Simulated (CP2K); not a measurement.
# C3H8SSi (SMILES C[SiH2]C(C)=S), step by step, part 2 of 4

CP2K 2026.2.

**3. The doublet cation: energy and gradient at PM6 (run 2)**

molecule.inp

```
&GLOBAL
  PROJECT_NAME molecule
  RUN_TYPE ENERGY_FORCE
  PRINT_LEVEL MEDIUM
&END GLOBAL
&FORCE_EVAL
  METHOD QUICKSTEP
  &DFT
    CHARGE 1
    MULTIPLICITY 2
    LSD T
    &QS
      METHOD PM6
      EPS_DEFAULT 1.0E-10
      &SE
        &COULOMB
          CUTOFF [angstrom] 50
          RC_RANGE [angstrom] 0
        &END COULOMB
        &EXCHANGE
          CUTOFF [angstrom] 50
          RC_RANGE [angstrom] 0
        &END EXCHANGE
      &END SE
    &END QS
    &POISSON
      PERIODIC NONE
      POISSON_SOLVER ANALYTIC
    &END POISSON
    &SCF
      SCF_GUESS ATOMIC
      EPS_SCF 1.0E-07
      MAX_SCF 40
      &OT
        MINIMIZER DIIS
        PRECONDITIONER FULL_SINGLE_INVERSE
      &END OT
      &OUTER_SCF
        EPS_SCF 1.0E-07
        MAX_SCF 8
      &END OUTER_SCF
    &END SCF
    &PRINT
      &MOMENTS
        PERIODIC F
        REFERENCE COM
        MAX_MOMENT 1
      &END MOMENTS
      &MO_CUBES
        NLUMO 5
        NHOMO -1
        WRITE_CUBE F
      &END MO_CUBES
      &HIRSHFELD OFF
      &END HIRSHFELD
    &END PRINT
  &END DFT
  &SUBSYS
    &CELL
      ABC 14.2 14.6 14.3
      PERIODIC NONE
    &END CELL
    &COORD
      C      5.795883     8.360793     8.470017
      Si     6.530989     8.225466     6.775008
      C      7.834900     6.858930     6.705685
      C      7.677209     5.579996     5.982577
      S      9.158573     7.226014     7.537064
      H      5.342870     7.422145     8.824309
      H      6.543446     8.655287     9.226719
      H      5.002454     9.128356     8.491717
      H      5.478378     7.889594     5.798767
      H      7.176798     9.481980     6.353402
      H      6.795452     5.016643     6.333806
      H      8.545727     4.907929     6.089595
      H      7.534399     5.740363     4.899417
    &END COORD
    &TOPOLOGY
      &CENTER_COORDINATES
      &END CENTER_COORDINATES
    &END TOPOLOGY
  &END SUBSYS
  &PRINT
    &FORCES ON
    &END FORCES
  &END PRINT
&END FORCE_EVAL
```

Launch:

```
$ OMP_NUM_THREADS=1 cp2k.psmp molecule.inp > molecule.out
```

Standard output, cut to the lines that bear on the results:

```text
CP2K| version string:                                       CP2K version 2026.2
[...]
 GLOBAL| Method name                                                        CP2K
[...]
 GLOBAL| Run type                                                   ENERGY_FORCE
[...]
                             - Atoms:                                         13
[...]
                             - Spherical basis functions:                     38
[...]
 Number of electrons:                                                         15
[...]
  *** SCF run converged in    28 steps ***
  Core-core repulsion energy [eV]:                           1988.21410903528977
  Core Hamiltonian energy [eV]:                             -1095.10867382096239
  Two-electron integral energy [eV]:                        -3217.38276644387952
  Electronic energy [eV]:                                   -2703.80005704290261
  Total energy [eV]:                                         -715.58594800761250
  Atomic reference energy [eV]:                               723.63762677906686
  Heat of formation [kcal/mol]:                               185.67613814729694
[...]
 ENERGY| Total FORCE_EVAL ( QS ) energy [hartree]            -26.297300856870805
[...]
```

Wall time 3.9 s (1 thread of Intel Xeon Platinum 8259CL at 2.50GHz (Skylake/Cascade Lake), shared host); peak memory 0.19 GiB.

(Part 2 of 4 ends here.)
